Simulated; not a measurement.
**Filling a jellium sphere with rs = 4.07 bohr: electrons 6 to 10**

Aim: add electrons one at a time to a jellium sphere with rs = 4.07 bohr, try the lowest free levels for each, keep the configuration of least energy, and see where shells close. The background charge grows with the count, so each cluster is neutral; its cation and anion are computed too.

Program: a radial solver, version 2. Model: non-relativistic spin-polarised Kohn-Sham, LDA (Slater exchange, Perdew-Wang correlation), spherically averaged shells. All values are calculated.

**1. The model**

```
well                     : a jellium sphere with rs = 4.07 bohr
functional               : LDA (Slater exchange, Perdew-Wang correlation)
levels                   : named by radial order: 1s, 1p, 1d, 2s, 1f and so on
units                    : hartree and bohr; summary energies in eV
configuration carried in : 1s2 1p(up 3, down 0) (N = 5, energy -0.301677)
```

**2. 6 electrons**

Candidate: add 1p down. Settings:

```ini
kind = jellium
xc = PW
rs = 4.07  # bohr
electrons = 6
background = 6  # e
configuration = 1s2 1p(up 3, down 1)
```

Run with:

```console
> python run_model.py task.json out
```

task.json names the series; the program runs every candidate in turn, and a move starts from the lowest state found so far. In the records, mag is the spin moment and err the last SCF error.

From the run's result record (rounded, not every field):

```text
{
  "status": "converged",
  "energy_total [hartree]": -0.368687529,
  "energy_kinetic [hartree]": 0.3721101,
  "energy_external [hartree]": -5.668425,
  "energy_hartree [hartree]": 2.764211,
  "energy_xc [hartree]": -0.7572074,
  "energy_background [hartree]": 2.920624,
  "orbitals [level, occupation, hartree, mean radius in bohr]": [
    ["1s up", 1, -0.164454, 5.03691],
    ["1p up", 3, -0.11345, 6.21638],
    ["1s down", 1, -0.149285, 5.0593],
    ["1p down", 1, -0.0988447, 6.36261]
  ],
  "r2_mean [bohr^2]": 38.47943,
  "mag [bohr magneton]": 2,
  "err": 7.6e-10,
  "spill_out [electrons]": 1.270241
}
```

Candidate: add 1d up. Changed: configuration = 1s2 1p(up 3, down 0) 1d(up 1, down 0).

Result:

```text
{
  "status": "converged",
  "energy_total [hartree]": -0.331082506,
  "energy_kinetic [hartree]": 0.4164644,
  "energy_external [hartree]": -5.624414,
  "energy_hartree [hartree]": 2.722783,
  "energy_xc [hartree]": -0.7665396,
  "energy_background [hartree]": 2.920624,
  "orbitals [level, occupation, hartree, mean radius in bohr]": [
    ["1s up", 1, -0.176891, 4.97856],
    ["1p up", 3, -0.124675, 6.13129],
    ["1d up", 1, -0.0643203, 7.34528],
    ["1s down", 1, -0.148109, 4.93273]
  ],
  "r2_mean [bohr^2]": 39.89224,
  "mag [bohr magneton]": 4,
  "err": 2.5e-10,
  "spill_out [electrons]": 1.371059
}
```

Candidate: add 2s up. Changed: configuration = 1s2 1p(up 3, down 0) 2s(up 1, down 0).

Result:

```text
{
  "status": "converged",
  "energy_total [hartree]": -0.318244818,
  "energy_kinetic [hartree]": 0.3888896,
  "energy_external [hartree]": -5.55908,
  "energy_hartree [hartree]": 2.673677,
  "energy_xc [hartree]": -0.7423558,
  "energy_background [hartree]": 2.920624,
  "orbitals [level, occupation, hartree, mean radius in bohr]": [
    ["1s up", 1, -0.183876, 4.98136],
    ["1p up", 3, -0.131735, 6.15583],
    ["2s up", 1, -0.0594562, 7.86604],
    ["1s down", 1, -0.153358, 5.13303]
  ],
  "r2_mean [bohr^2]": 43.36786,
  "mag [bohr magneton]": 4,
  "err": 1.8e-10,
  "spill_out [electrons]": 1.592467
}
```

Candidate: move 1p up to 1p down. Changed: configuration = 1s2 1p(up 2, down 2).

Result:

```text
{
  "status": "converged",
  "energy_total [hartree]": -0.361435406,
  "energy_kinetic [hartree]": 0.3700953,
  "energy_external [hartree]": -5.663096,
  "energy_hartree [hartree]": 2.75923,
  "energy_xc [hartree]": -0.748288,
  "energy_background [hartree]": 2.920624,
  "orbitals [level, occupation, hartree, mean radius in bohr]": [
    ["1s up", 1, -0.158378, 5.04],
    ["1p up", 2, -0.107483, 6.27293],
    ["1s down", 1, -0.158378, 5.04],
    ["1p down", 2, -0.107483, 6.27293]
  ],
  "r2_mean [bohr^2]": 38.64489,
  "mag [bohr magneton]": 0,
  "err": 2.5e-10,
  "spill_out [electrons]": 1.284022
}
```

The cation, at the same background. Changed: electrons = 5, configuration = 1s2 1p(up 3, down 0).

Result:

```text
{
  "status": "converged",
  "energy_total [hartree]": -0.215715133,
  "energy_kinetic [hartree]": 0.3438015,
  "energy_external [hartree]": -4.89922,
  "energy_hartree [hartree]": 2.073759,
  "energy_xc [hartree]": -0.6546789,
  "energy_background [hartree]": 2.920624,
  "orbitals [level, occupation, hartree, mean radius in bohr]": [
    ["1s up", 1, -0.291744, 4.78831],
    ["1p up", 3, -0.235248, 5.82254],
    ["1s down", 1, -0.264548, 4.78888]
  ],
  "r2_mean [bohr^2]": 32.77475,
  "mag [bohr magneton]": 3,
  "err": 7.3e-10,
  "spill_out [electrons]": 0.7079796
}
```

The anion, at the same background (1s2 1p(up 3, down 2)): an occupied level came out unbound, so its energy isn't used.

| candidate | configuration | above the lowest (eV) |
| --- | --- | --- |
| add 1p down | 1s2 1p(up 3, down 1) | lowest |
| add 1d up | 1s2 1p(up 3, down 0) 1d(up 1, down 0) | 1.02 |
| add 2s up | 1s2 1p(up 3, down 0) 2s(up 1, down 0) | 1.37 |
| move 1p up to 1p down | 1s2 1p(up 2, down 2) | 0.197 |

Lowest: 1s2 1p(up 3, down 1).

From the same record, its empty bound levels (hartree) and its density (bohr, e/bohr³):

```text
empty: [["1d up", -0.054799], ["2s up", -0.042425], ["1d down", -0.043094], ["2s down", -0.035532]]
r: [0.2481, 0.8716, 1.495, 2.119, 2.742, 3.366, 3.989, 4.613, 5.236, 5.86, 6.483, 7.107, 7.73, 8.354, 8.977, 9.601, 10.22, 10.85, 11.47, 12.09]
n: [0.003073, 0.003214, 0.003481, 0.00381, 0.00411, 0.004285, 0.004253, 0.003969, 0.003451, 0.002776, 0.002059, 0.001408, 0.0008985, 0.000543, 0.0003159, 0.0001783, 9.891e-05, 5.338e-05, 2.871e-05, 1.531e-05]
```

**3. 7 electrons**

Candidate: add 1p down. Settings:

```ini
kind = jellium
xc = PW
rs = 4.07  # bohr
electrons = 7
background = 7  # e
configuration = 1s2 1p(up 3, down 2)
```

From the run's result record (rounded, not every field):

```text
{
  "status": "converged",
  "energy_total [hartree]": -0.448836659,
  "energy_kinetic [hartree]": 0.4201131,
  "energy_external [hartree]": -7.363916,
  "energy_hartree [hartree]": 3.605541,
  "energy_xc [hartree]": -0.8867631,
  "energy_background [hartree]": 3.776188,
  "orbitals [level, occupation, hartree, mean radius in bohr]": [
    ["1s up", 1, -0.162797, 5.24947],
    ["1p up", 3, -0.115811, 6.42129],
    ["1s down", 1, -0.156072, 5.26463],
    ["1p down", 2, -0.109384, 6.48648]
  ],
  "r2_mean [bohr^2]": 41.62104,
  "mag [bohr magneton]": 1,
  "err": 7.3e-10,
  "spill_out [electrons]": 1.381715
}
```

Candidate: add 1d up. Changed: configuration = 1s2 1p(up 3, down 1) 1d(up 1, down 0).

Result:

```text
{
  "status": "converged",
  "energy_total [hartree]": -0.405541839,
  "energy_kinetic [hartree]": 0.4623334,
  "energy_external [hartree]": -7.317846,
  "energy_hartree [hartree]": 3.56147,
  "energy_xc [hartree]": -0.8876871,
  "energy_background [hartree]": 3.776188,
  "orbitals [level, occupation, hartree, mean radius in bohr]": [
    ["1s up", 1, -0.17466, 5.19091],
    ["1p up", 3, -0.126601, 6.33615],
    ["1d up", 1, -0.0699205, 7.47797],
    ["1s down", 1, -0.156302, 5.14861],
    ["1p down", 1, -0.107587, 6.45553]
  ],
  "r2_mean [bohr^2]": 42.82485,
  "mag [bohr magneton]": 3,
  "err": 8.3e-10,
  "spill_out [electrons]": 1.478262
}
```

Candidate: add 1d down. Changed: configuration = 1s2 1p(up 3, down 1) 1d(up 0, down 1).

Result:

```text
{
  "status": "converged",
  "energy_total [hartree]": -0.394712536,
  "energy_kinetic [hartree]": 0.4576602,
  "energy_external [hartree]": -7.305112,
  "energy_hartree [hartree]": 3.54996,
  "energy_xc [hartree]": -0.8734082,
  "energy_background [hartree]": 3.776188,
  "orbitals [level, occupation, hartree, mean radius in bohr]": [
    ["1s up", 1, -0.17286, 5.11866],
    ["1p up", 3, -0.123467, 6.30389],
    ["1s down", 1, -0.162799, 5.22811],
    ["1p down", 1, -0.115478, 6.46787],
    ["1d down", 1, -0.0611926, 7.71284]
  ],
  "r2_mean [bohr^2]": 43.26301,
  "mag [bohr magneton]": 1,
  "err": 6.2e-10,
  "spill_out [electrons]": 1.508701
}
```

The cation, at the same background. Changed: electrons = 6, configuration = 1s2 1p(up 3, down 1).

Result:

```text
{
  "status": "converged",
  "energy_total [hartree]": -0.285609781,
  "energy_kinetic [hartree]": 0.3950945,
  "energy_external [hartree]": -6.503556,
  "energy_hartree [hartree]": 2.821426,
  "energy_xc [hartree]": -0.7747624,
  "energy_background [hartree]": 3.776188,
  "orbitals [level, occupation, hartree, mean radius in bohr]": [
    ["1s up", 1, -0.285082, 5.01383],
    ["1p up", 3, -0.233544, 6.05598],
    ["1s down", 1, -0.269504, 5.02771],
    ["1p down", 1, -0.218294, 6.15861]
  ],
  "r2_mean [bohr^2]": 36.51832,
  "mag [bohr magneton]": 2,
  "err": 6.4e-11,
  "spill_out [electrons]": 0.8363244
}
```

The anion, at the same background. Changed: electrons = 8, configuration = 1s2 1p6.

Result:

```text
{
  "status": "converged",
  "energy_total [hartree]": -0.507447108,
  "energy_kinetic [hartree]": 0.4298707,
  "energy_external [hartree]": -8.1382,
  "energy_hartree [hartree]": 4.415213,
  "energy_xc [hartree]": -0.9905186,
  "energy_background [hartree]": 3.776188,
  "orbitals [level, occupation, hartree, mean radius in bohr]": [
    ["1s up", 1, -0.0530144, 5.46484],
    ["1p up", 3, -0.00978608, 6.87967],
    ["1s down", 1, -0.0530144, 5.46484],
    ["1p down", 3, -0.00978608, 6.87967]
  ],
  "r2_mean [bohr^2]": 48.00079,
  "mag [bohr magneton]": 0,
  "err": 2e-10,
  "spill_out [electrons]": 2.113908
}
```

| candidate | configuration | above the lowest (eV) |
| --- | --- | --- |
| add 1p down | 1s2 1p(up 3, down 2) | lowest |
| add 1d up | 1s2 1p(up 3, down 1) 1d(up 1, down 0) | 1.18 |
| add 1d down | 1s2 1p(up 3, down 1) 1d(up 0, down 1) | 1.47 |

Kept: 1s2 1p(up 3, down 2).

**4. 8 electrons**

Candidate: add 1p down. Settings:

```ini
kind = jellium
xc = PW
rs = 4.07  # bohr
electrons = 8
background = 8  # e
configuration = 1s2 1p6
```

From the run's result record (rounded, not every field):

```text
{
  "status": "converged",
  "energy_total [hartree]": -0.538493446,
  "energy_kinetic [hartree]": 0.4645044,
  "energy_external [hartree]": -9.237627,
  "energy_hartree [hartree]": 4.539466,
  "energy_xc [hartree]": -1.022281,
  "energy_background [hartree]": 4.717445,
  "orbitals [level, occupation, hartree, mean radius in bohr]": [
    ["1s up", 1, -0.160376, 5.45999],
    ["1p up", 3, -0.11693, 6.63048],
    ["1s down", 1, -0.160376, 5.45999],
    ["1p down", 3, -0.11693, 6.63048]
  ],
  "r2_mean [bohr^2]": 44.56263,
  "mag [bohr magneton]": 0,
  "err": 6e-11,
  "spill_out [electrons]": 1.477515,
  "alpha [bohr^3]": 768.1167
}
```

Candidate: add 1d up. Changed: configuration = 1s2 1p(up 3, down 2) 1d(up 1, down 0).

Result:

```text
{
  "status": "converged",
  "energy_total [hartree]": -0.491376196,
  "energy_kinetic [hartree]": 0.5047566,
  "energy_external [hartree]": -9.190575,
  "energy_hartree [hartree]": 4.493843,
  "energy_xc [hartree]": -1.016845,
  "energy_background [hartree]": 4.717445,
  "orbitals [level, occupation, hartree, mean radius in bohr]": [
    ["1s up", 1, -0.171446, 5.40214],
    ["1p up", 3, -0.12706, 6.54702],
    ["1d up", 1, -0.0738694, 7.63899],
    ["1s down", 1, -0.16134, 5.35091],
    ["1p down", 2, -0.11615, 6.59089]
  ],
  "r2_mean [bohr^2]": 45.60077,
  "mag [bohr magneton]": 2,
  "err": 9.2e-10,
  "spill_out [electrons]": 1.568909
}
```

Candidate: add 1d down. Changed: configuration = 1s2 1p(up 3, down 2) 1d(up 0, down 1).

Result:

```text
{
  "status": "converged",
  "energy_total [hartree]": -0.486479488,
  "energy_kinetic [hartree]": 0.5028934,
  "energy_external [hartree]": -9.185221,
  "energy_hartree [hartree]": 4.488946,
  "energy_xc [hartree]": -1.010542,
  "energy_background [hartree]": 4.717445,
  "orbitals [level, occupation, hartree, mean radius in bohr]": [
    ["1s up", 1, -0.168554, 5.33354],
    ["1p up", 3, -0.12304, 6.52318],
    ["1s down", 1, -0.166004, 5.42267],
    ["1p down", 2, -0.121967, 6.60673],
    ["1d down", 1, -0.0697646, 7.73613]
  ],
  "r2_mean [bohr^2]": 45.74995,
  "mag [bohr magneton]": 0,
  "err": 8.1e-10,
  "spill_out [electrons]": 1.581628
}
```

The cation, at the same background. Changed: electrons = 7, configuration = 1s2 1p(up 2, down 3).

Result:

```text
{
  "status": "converged",
  "energy_total [hartree]": -0.368600759,
  "energy_kinetic [hartree]": 0.4425693,
  "energy_external [hartree]": -8.29201,
  "energy_hartree [hartree]": 3.667608,
  "energy_xc [hartree]": -0.9042132,
  "energy_background [hartree]": 4.717445,
  "orbitals [level, occupation, hartree, mean radius in bohr]": [
    ["1s up", 1, -0.271132, 5.24532],
    ["1p up", 2, -0.22405, 6.33423],
    ["1s down", 1, -0.277972, 5.23455],
    ["1p down", 3, -0.230689, 6.28609]
  ],
  "r2_mean [bohr^2]": 39.8578,
  "mag [bohr magneton]": -1,
  "err": 1.4e-09,
  "spill_out [electrons]": 0.9429196
}
```

The anion, at the same background (1s2 1p6 1d(up 1, down 0)): an occupied level came out unbound, so its energy isn't used.

| candidate | configuration | above the lowest (eV) |
| --- | --- | --- |
| add 1p down | 1s2 1p6 | lowest |
| add 1d up | 1s2 1p(up 3, down 2) 1d(up 1, down 0) | 1.28 |
| add 1d down | 1s2 1p(up 3, down 2) 1d(up 0, down 1) | 1.42 |

The series goes on from 1s2 1p6.

From the same record, its empty bound levels (hartree) and its density (bohr, e/bohr³):

```text
empty: [["1d up", -0.0651], ["2s up", -0.049185], ["1f up", -0.011837], ["1d down", -0.0651], ["2s down", -0.049185], ["1f down", -0.011837]]
r: [0.267, 0.938, 1.609, 2.28, 2.951, 3.622, 4.293, 4.964, 5.635, 6.306, 6.977, 7.648, 8.319, 8.99, 9.661, 10.33, 11.0, 11.67, 12.34, 13.02]
n: [0.002282, 0.002479, 0.002858, 0.003346, 0.003838, 0.004217, 0.004377, 0.004246, 0.003812, 0.00314, 0.002358, 0.001612, 0.001009, 0.0005904, 0.0003288, 0.0001769, 9.25e-05, 4.739e-05, 2.389e-05, 1.178e-05]
```

(Part 1 of 2 ends here.)
